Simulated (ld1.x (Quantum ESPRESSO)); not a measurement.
**Pseudopotential generation for potassium: PAW, PBE**

Aim: build the potential from the settings below, then test how well it stands in for the atom: other configurations, scattering, ghost states and the plane-wave cutoff that it needs.

Method: ld1.x (Quantum ESPRESSO) 7.5, PBE, scalar-relativistic.

## (1) The design

The settings as typed:

```
element                 : potassium (K, Z = 19)
type                    : PAW
frozen core             : [Ne]
valence charge          : 9
reference configuration : 3s2 3p6 3d0 4s0 4p0 (charge +1)
partial waves           : 3s (bound): rcut 1.90, rcutus 2.15 bohr; 4s (bound, empty): rcut 1.90, rcutus 2.15 bohr; 3p (bound): rcut 2.40, rcutus 3.05 bohr; 4p (bound, empty): rcut 2.40, rcutus 3.05 bohr; 3d (bound, empty): rcut 3.80, rcutus 4.35 bohr; 3d channel at 0.35 Ry: rcut 3.80, rcutus 4.35 bohr
local potential         : all-electron potential smoothed inside 2.36 bohr (lloc = -1)
core correction         : not asked for
augmentation charge     : BESSEL, radius 1.50 bohr
```

## (2) The generation run

K.in reads:

```
 &input
   title='K', zed=19., rel=1, dft='PBE', iswitch=3,
   config='[Ar] 3d0 4s0 4p0',
   nld=3, rlderiv=4.70, eminld=-5.0, emaxld=5.0, deld=0.02
 /
 &inputp
   pseudotype=3, lpaw=.true., tm=.true., lloc=-1, rcloc=2.36,
   nlcc=.false.,
   which_augfun='BESSEL', rmatch_augfun=1.50,
   file_pseudopw='K.UPF', file_wfcaegen='ae.wfc', file_wfcncgen='nc.wfc', file_beta='beta', file_chi='chi', file_wfcusgen='us.wfc'
 /
6
3S  1  0   2.00   0.00  1.90  2.15  0.0
4S  2  0   0.00   0.00  1.90  2.15  0.0
3P  2  1   6.00   0.00  2.40  3.05  0.0
4P  3  1   0.00   0.00  2.40  3.05  0.0
3D  3  2   0.00   0.00  3.80  4.35  0.0
3D  3  2   0.00   0.35  3.80  4.35  0.0
 &test
   configts(1)='3s2 3p6 3d0 4s0 4p0'
 /
```

The run is started by

```sh
$ ld1.x < K.in > K.out
```

Output in K.out (without the banner and most projector matrices):

```text
     Program LD1 v.7.5
     --------------------------- All-electron run ----------------------------

     K
     scalar relativistic calculation

     atomic number is 19.00
     dft =PBE   lsd =0 sic =0 latt =0  beta=0.20 tr2=1.0E-14
     Exchange-correlation= PBE
                           (   1   4   3   4   0   0   0)
     mesh =1165 r(mesh) = 100.03909 a.u. xmin = -7.00 dx = 0.01250
     1 Ry =  13.60569312 eV, c = 137.03599908

     n l     nl                  e(Ry)          e(Ha)          e(eV)
     1 0     1S 1( 2.00)      -259.3348      -129.6674     -3528.4300
     2 0     2S 1( 2.00)       -26.4279       -13.2140      -359.5705
     2 1     2P 1( 6.00)       -21.0415       -10.5207      -286.2842
     3 0     3S 1( 2.00)        -3.0467        -1.5233       -41.4523
     3 1     3P 1( 6.00)        -1.8290        -0.9145       -24.8841
     3 2     3D 1( 0.00)        -0.2800        -0.1400        -3.8099
     4 0     4S 1( 0.00)        -0.4568        -0.2284        -6.2149
     4 1     4P 1( 0.00)        -0.2757        -0.1379        -3.7514

     final scf error:  6.2E-15 reached in  24 iterations

     Etot =   -1203.858303 Ry,    -601.929152 Ha,  -16379.326636 eV

     Ekin =    1211.090773 Ry,     605.545387 Ha,   16477.729406 eV
     Encl =   -2857.000917 Ry,   -1428.500459 Ha,  -38871.477736 eV
     Eh   =     508.549476 Ry,     254.274738 Ha,    6919.168105 eV
     Exc  =     -66.497635 Ry,     -33.248817 Ha,    -904.746412 eV

     normalization and overlap integrals

     s(1S/1S) =  1.000000  <r> =   0.0811  <r2> =    0.0088  r(max) =   0.0533
     s(2S/2S) =  1.000000  <r> =   0.3876  <r2> =    0.1781  r(max) =   0.3184
     s(2P/2P) =  1.000000  <r> =   0.3505  <r2> =    0.1524  r(max) =   0.2640
     s(3S/3S) =  1.000000  <r> =   1.2667  <r2> =    1.8574  r(max) =   1.0839
     s(3P/3P) =  1.000000  <r> =   1.4265  <r2> =    2.4137  r(max) =   1.1538
     s(3D/3D) =  1.000000  <r> =   3.0140  <r2> =   12.1131  r(max) =   1.7648
     s(4S/4S) =  1.000000  <r> =   4.0467  <r2> =   18.6473  r(max) =   3.5098
     s(4P/4P) =  1.000000  <r> =   5.2040  <r2> =   31.2087  r(max) =   4.3408

     ------------------------ End of All-electron run ------------------------

     --------------------- Generating PAW atomic setup --------------------

      Generating local potential from pseudized AE potential:
      Matching radius rcloc =   2.3600

      Local pseudo, rcloc= 2.353 Estimated cut-off energy=     4.26 Ry

      Computing core charge for PAW:

       r > 0.66 : true rho core
       r < 0.66 : rho core = a sin(br)/r    a=  12.36  b=   4.08

      Integrated core pseudo-charge :   2.58
      Wfc-us  3S rcutus= 2.129  Estimated cut-off energy=    11.93 Ry
      Wfc-us  4S rcutus= 2.129  Estimated cut-off energy=    24.54 Ry
      Wfc-us  3P rcutus= 3.021  Estimated cut-off energy=     9.54 Ry
      Wfc-us  4P rcutus= 3.021  Estimated cut-off energy=    18.28 Ry
      Wfc-us  3D rcutus= 4.395  Estimated cut-off energy=     6.00 Ry
      Wfc-us  3D rcutus= 4.395  Estimated cut-off energy=     5.55 Ry

     Required augmentation: BESSEL   radius:    1.500000
     Suggested rho cutoff for augmentation:  44.12 Ry

     Estimated PAW energy = -112.619909 Ryd

     The PAW screened D coefficients
     0.21479     0.60675     0.00000     0.00000     0.00000     0.00000
     0.60675     0.20312     0.00000     0.00000     0.00000     0.00000
     0.00000     0.00000    -1.48398     0.12321     0.00000     0.00000
     0.00000     0.00000     0.12321    -0.33549     0.00000     0.00000
     0.00000     0.00000     0.00000     0.00000    -0.21641    -0.03884
     0.00000     0.00000     0.00000     0.00000    -0.03884     0.08729

     The PAW descreened D coefficients (US)
     0.53035    -0.24742     0.00000     0.00000     0.00000     0.00000
    -0.24742    -0.44491     0.00000     0.00000     0.00000     0.00000
     0.00000     0.00000     3.97736    -1.31440     0.00000     0.00000
     0.00000     0.00000    -1.31440    -3.44234     0.00000     0.00000
     0.00000     0.00000     0.00000     0.00000     3.82229     2.55340
     0.00000     0.00000     0.00000     0.00000     2.55340     1.16513

     ------------------- End of pseudopotential generation -------------------

     [... the all-electron block is printed once more ...]


     Computing logarithmic derivative in   4.70832
     Computing logarithmic derivative in   4.70832
     Computing the partial wave expansion
     R is outside the sphere for l=    0 j= 0.00
     R is outside the sphere for l=    0 j= 0.00
     R is outside the sphere for l=    1 j= 0.00
     R is outside the sphere for l=    1 j= 0.00
     R is outside the sphere for l=    2 j= 0.00
     R is outside the sphere for l=    2 j= 0.00

     ---------------------- Testing the pseudopotential ----------------------

     K
     scalar relativistic calculation

     atomic number is 19.00   valence charge is  9.00
     dft = SLA  PW   PBX  PBC   lsd =0 sic =0 latt =0  beta=0.20 tr2=1.0E-14
     mesh =1165 r(mesh) = 100.03909 xmin = -7.00 dx = 0.01250

     n l     nl             e AE (Ry)        e PS (Ry)    De AE-PS (Ry)
     1 0     3S   1( 2.00)       -3.04669       -3.04668       -0.00000
     2 1     3P   1( 6.00)       -1.82895       -1.82895       -0.00000
     3 2     3D   1( 0.00)       -0.28002       -0.28002       -0.00000
     2 0     4S   1( 0.00)       -0.45678       -0.45678       -0.00000
     3 1     4P   1( 0.00)       -0.27572       -0.27572       -0.00000

     eps = 2.1E-15  iter =  3

     Etot =   -1203.858303 Ry,    -601.929152 Ha,  -16379.326636 eV
     Etotps =  -112.619904 Ry,     -56.309952 Ha,   -1532.271858 eV

     Ekin =      69.424265 Ry,      34.712133 Ha,     944.565245 eV
     Encl =    -157.358131 Ry,     -78.679065 Ha,   -2140.966434 eV
     Ehrt =      41.811598 Ry,      20.905799 Ha,     568.875773 eV
     Ecxc =     -66.497637 Ry,     -33.248818 Ha,    -904.746442 eV

     ---------------------- End of pseudopotential test ----------------------
```

It took 1.5 s on 1 thread of Neoverse-V1, shared host. This counts the later configuration tests of the new file too.

All-electron and pseudo partial waves u(r) = r·R(r), from the program's wave files:

```csv
r (bohr),4s AE,4s PS
0.217,0.1399,-0.2504
0.435,0.0353,-0.4364
0.652,-0.1672,-0.5146
0.870,-0.2579,-0.4805
1.088,-0.2352,-0.3617
1.305,-0.1443,-0.2029
1.522,-0.0243,-0.0428
1.740,0.1005,0.0981
1.957,0.2154,0.2154
2.175,0.3149,0.3149
2.392,0.3962,0.3962
2.610,0.4598,0.4598
2.827,0.5064,0.5064
3.045,0.5378,0.5378
3.262,0.5555,0.5555
3.480,0.5614,0.5614
3.697,0.5574,0.5574
3.915,0.5455,0.5455
4.132,0.5275,0.5275
4.350,0.5049,0.5049
4.567,0.4792,0.4792
4.785,0.4515,0.4515
5.002,0.4230,0.4230
5.220,0.3940,0.3940
5.437,0.3654,0.3654
5.655,0.3374,0.3374
```

## (3) Testing the new file in other configurations

K.test.in reads:

```
 &input
   title='K', zed=19., rel=1, dft='PBE', iswitch=2,
   config='[Ar] 3d0 4s0 4p0'
 /
 &test
   file_pseudo='K.UPF', nconf=8,
   configts(1)='3s2 3p6 3d0 4s0 4p0',
   configts(2)='3s2 3p6 3d0 4s1 4p0',
   configts(3)='3s2 3p6 3d0 4s0.5 4p0',
   configts(4)='3s2 3p6 3d0 4s0 4p1',
   configts(5)='3s2 3p5 3d0 4s1 4p0',
   configts(6)='3s1 3p6 3d0 4s1 4p0',
   configts(7)='3s2 3p6 3d1 4s0 4p0',
   configts(8)='3s2 3p6 3d0.5 4s0.5 4p0'
 /
```

The run is started by

```sh
$ ld1.x < K.test.in > K.test.out
```

K.test.out, the pseudopotential blocks:

```text
     ---------------------- Testing the pseudopotential ----------------------

     K
     scalar relativistic calculation

     atomic number is 19.00   valence charge is  9.00
     dft =SLA  PW   PBX  PBC   lsd =0 sic =0 latt =0  beta=0.20 tr2=1.0E-14
     mesh =1165 r(mesh) = 100.03909 xmin = -7.00 dx = 0.01250

     n l     nl             e AE (Ry)        e PS (Ry)    De AE-PS (Ry)
     1 0     3S   1( 2.00)       -3.04669       -3.04668       -0.00000
     2 1     3P   1( 6.00)       -1.82895       -1.82895       -0.00000
     3 2     3D   1( 0.00)       -0.28002       -0.28002       -0.00000
     2 0     4S   1( 0.00)       -0.45678       -0.45678       -0.00000
     3 1     4P   1( 0.00)       -0.27572       -0.27572       -0.00000

     eps = 2.1E-15  iter =  3

     Etot =   -1203.858303 Ry,    -601.929152 Ha,  -16379.326636 eV
     Etotps =  -112.619904 Ry,     -56.309952 Ha,   -1532.271858 eV

     Ekin =      69.424265 Ry,      34.712133 Ha,     944.565245 eV
     Encl =    -157.358131 Ry,     -78.679065 Ha,   -2140.966434 eV
     Ehrt =      41.811598 Ry,      20.905799 Ha,     568.875773 eV
     Ecxc =     -66.497637 Ry,     -33.248818 Ha,    -904.746442 eV

     ---------------------- End of pseudopotential test ----------------------

     ---------------------- Testing the pseudopotential ----------------------

     K
     scalar relativistic calculation

     atomic number is 19.00   valence charge is  9.00
     dft =SLA  PW   PBX  PBC   lsd =0 sic =0 latt =0  beta=0.20 tr2=1.0E-14
     mesh =1165 r(mesh) = 100.03909 xmin = -7.00 dx = 0.01250

     n l     nl             e AE (Ry)        e PS (Ry)    De AE-PS (Ry)
     1 0     3S   1( 2.00)       -2.59765       -2.61464        0.01699  !
     2 1     3P   1( 6.00)       -1.38276       -1.40058        0.01782  !
     3 2     3D   1( 0.00)        0.00000        0.00000        0.00000
     2 0     4S   1( 1.00)       -0.17044       -0.17303        0.00259
     3 1     4P   1( 0.00)       -0.05913       -0.05896       -0.00018

     eps = 6.1E-15  iter = 20

     Etot =   -1204.175386 Ry,    -602.087693 Ha,  -16383.640768 eV
     Etotps =  -112.938251 Ry,     -56.469125 Ha,   -1536.603184 eV
     dEtot_ae =      -0.317083 Ry
     dEtot_ps =      -0.318347 Ry,   Delta E=       0.001264 Ry

     Ekin =      69.455852 Ry,      34.727926 Ha,     944.995001 eV
     Encl =    -161.156071 Ry,     -80.578036 Ha,   -2192.640052 eV
     Ehrt =      45.440856 Ry,      22.720428 Ha,     618.254342 eV
     Ecxc =     -66.678887 Ry,     -33.339444 Ha,    -907.212475 eV

     ---------------------- End of pseudopotential test ----------------------

     ---------------------- Testing the pseudopotential ----------------------

     K
     scalar relativistic calculation

     atomic number is 19.00   valence charge is  9.00
     dft =SLA  PW   PBX  PBC   lsd =0 sic =0 latt =0  beta=0.20 tr2=1.0E-14
     mesh =1165 r(mesh) = 100.03909 xmin = -7.00 dx = 0.01250

     n l     nl             e AE (Ry)        e PS (Ry)    De AE-PS (Ry)
     1 0     3S   1( 2.00)       -2.80496       -2.80914        0.00418
     2 1     3P   1( 6.00)       -1.58916       -1.59274        0.00358
     3 2     3D   1( 0.00)       -0.11236       -0.11360        0.00124
     2 0     4S   1( 0.50)       -0.31483       -0.31609        0.00126
     3 1     4P   1( 0.00)       -0.17550       -0.17633        0.00082

     eps = 9.2E-15  iter = 17

     Etot =   -1204.054743 Ry,    -602.027371 Ha,  -16381.999332 eV
     Etotps =  -112.816582 Ry,     -56.408291 Ha,   -1534.947798 eV
     dEtot_ae =      -0.196440 Ry
     dEtot_ps =      -0.196678 Ry,   Delta E=       0.000238 Ry

     Ekin =      69.484834 Ry,      34.742417 Ha,     945.389323 eV
     Encl =    -159.471674 Ry,     -79.735837 Ha,   -2169.722656 eV
     Ehrt =      43.768451 Ry,      21.884226 Ha,     595.500116 eV
     Ecxc =     -66.598193 Ry,     -33.299097 Ha,    -906.114581 eV

     ---------------------- End of pseudopotential test ----------------------

     ---------------------- Testing the pseudopotential ----------------------

     K
     scalar relativistic calculation

     atomic number is 19.00   valence charge is  9.00
     dft =SLA  PW   PBX  PBC   lsd =0 sic =0 latt =0  beta=0.20 tr2=1.0E-14
     mesh =1165 r(mesh) = 100.03909 xmin = -7.00 dx = 0.01250

     n l     nl             e AE (Ry)        e PS (Ry)    De AE-PS (Ry)
     1 0     3S   1( 2.00)       -2.70644       -2.72020        0.01376  !
     2 1     3P   1( 6.00)       -1.48995       -1.50720        0.01726  !
     3 2     3D   1( 0.00)       -0.03349       -0.03716        0.00367
     2 0     4S   1( 0.00)       -0.21941       -0.22176        0.00236
     3 1     4P   1( 1.00)       -0.10196       -0.10187       -0.00009

     eps = 6.6E-15  iter = 20

     Etot =   -1204.061261 Ry,    -602.030630 Ha,  -16382.088016 eV
     Etotps =  -112.822404 Ry,     -56.411202 Ha,   -1535.027000 eV
     dEtot_ae =      -0.202958 Ry
     dEtot_ps =      -0.202499 Ry,   Delta E=      -0.000458 Ry

     Ekin =      69.777418 Ry,      34.888709 Ha,     949.370135 eV
     Encl =    -160.497493 Ry,     -80.248746 Ha,   -2183.679635 eV
     Ehrt =      44.530447 Ry,      22.265223 Ha,     605.867593 eV
     Ecxc =     -66.632775 Ry,     -33.316388 Ha,    -906.585092 eV

     ---------------------- End of pseudopotential test ----------------------
```

4 tests gave no usable energy difference (3s2 3p5 3d0 4s1 4p0; 3s1 3p6 3d0 4s1 4p0; 3s2 3p6 3d1 4s0 4p0; 3s2 3p6 3d0.5 4s0.5 4p0); the test run stopped with "negative norm?".

Energies count from the reference configuration 3s2 3p6 3d0 4s0 4p0; the error is all-electron less pseudo.

```tsv
valence configuration	charge	ΔE all-electron (eV)	error AE − PS (meV)
3s2 3p6 3d0 4s1 4p0	0	-4.314	+17
3s2 3p6 3d0 4s0.5 4p0	+0.5	-2.673	+3.2
3s2 3p6 3d0 4s0 4p1	0	-2.761	-6.2
```

## (4) Does it scatter like the atom?

Taken from the files of the generation run. The phase is arctan(r·u′/u) with u = r·R, unwrapped, with energies in Ry. A pole is an energy at which the radial function vanishes at the test radius. The pseudo phase is shifted by a multiple of π to meet the all-electron one at the reference energy. Levels narrower than the energy grid can be missing from the poles. Left out: s, p, where the overlap operator is not positive , so their phases aren't trusted. The last column is the largest difference on the grid between −1 and +1 Ry.

```tsv
channel	radius (bohr)	reference (Ry)	poles AE	poles PS	window around the reference with phases within 0.05 rad (Ry)	largest difference near zero (rad)
d	4.71	-0.28	-0.17, 1.13, 3.51	-0.17, 1.04, 3.40	below 1.2	0.024
```

Phases (rad) along the scan:

```csv
E (Ry),d AE,d PS
-5.00,1.474,1.474
-4.48,1.468,1.468
-3.96,1.461,1.461
-3.44,1.452,1.452
-2.92,1.441,1.441
-2.40,1.426,1.426
-1.88,1.405,1.404
-1.36,1.369,1.368
-0.84,1.290,1.288
-0.32,-0.175,-0.177
0.20,-2.217,-2.220
0.72,-4.516,-4.529
1.24,-4.745,-4.792
1.76,-4.927,-5.546
2.28,-6.948,-7.655
2.80,-7.726,-7.793
3.32,-7.830,-7.848
3.84,-7.893,-7.886
4.36,-7.975,-7.923
4.88,-8.333,-7.972
```

## (5) Plane-wave convergence, by spherical Bessel functions

A separate test, outside the generator: the pseudo-atom's Hamiltonian at the reference potential is diagonalised in spherical Bessel functions j_l(qr) that vanish at 20 bohr, with q² up to the cutoff.

No cutoffs are read. The overlap operator is not positive in s, p (lowest eigenvalue -7.238), so the test is not defined there. The ghost test is not conclusive.

## (6) What came out

| quantity | value |
| --- | --- |
| cutoffs | not determined |
| bound ghosts | not determined |
| largest test error (AE − PS) | +17 meV, for 3s2 3p6 3d0 4s1 4p0 (4 tests unsolved) |
| largest phase difference near zero energy, channels read | 0.024 rad |
| lowest eigenvalue of the overlap (Bessel basis) | -7.238 (s) |

The overlap operator is not positive definite in s, p, so a plane-wave run would break down once the basis is large enough. By total energies transferability is good where solved: the largest error is 17 meV on 4.3 eV, for 3s2 3p6 3d0 4s1 4p0. The test run broke off, so later configurations gave nothing; the verdict rests on few tests. No cutoffs are read. Ghosts could not be judged. Near zero energy the phases of the channels with partial waves that could be evaluated agree within 0.024 rad.
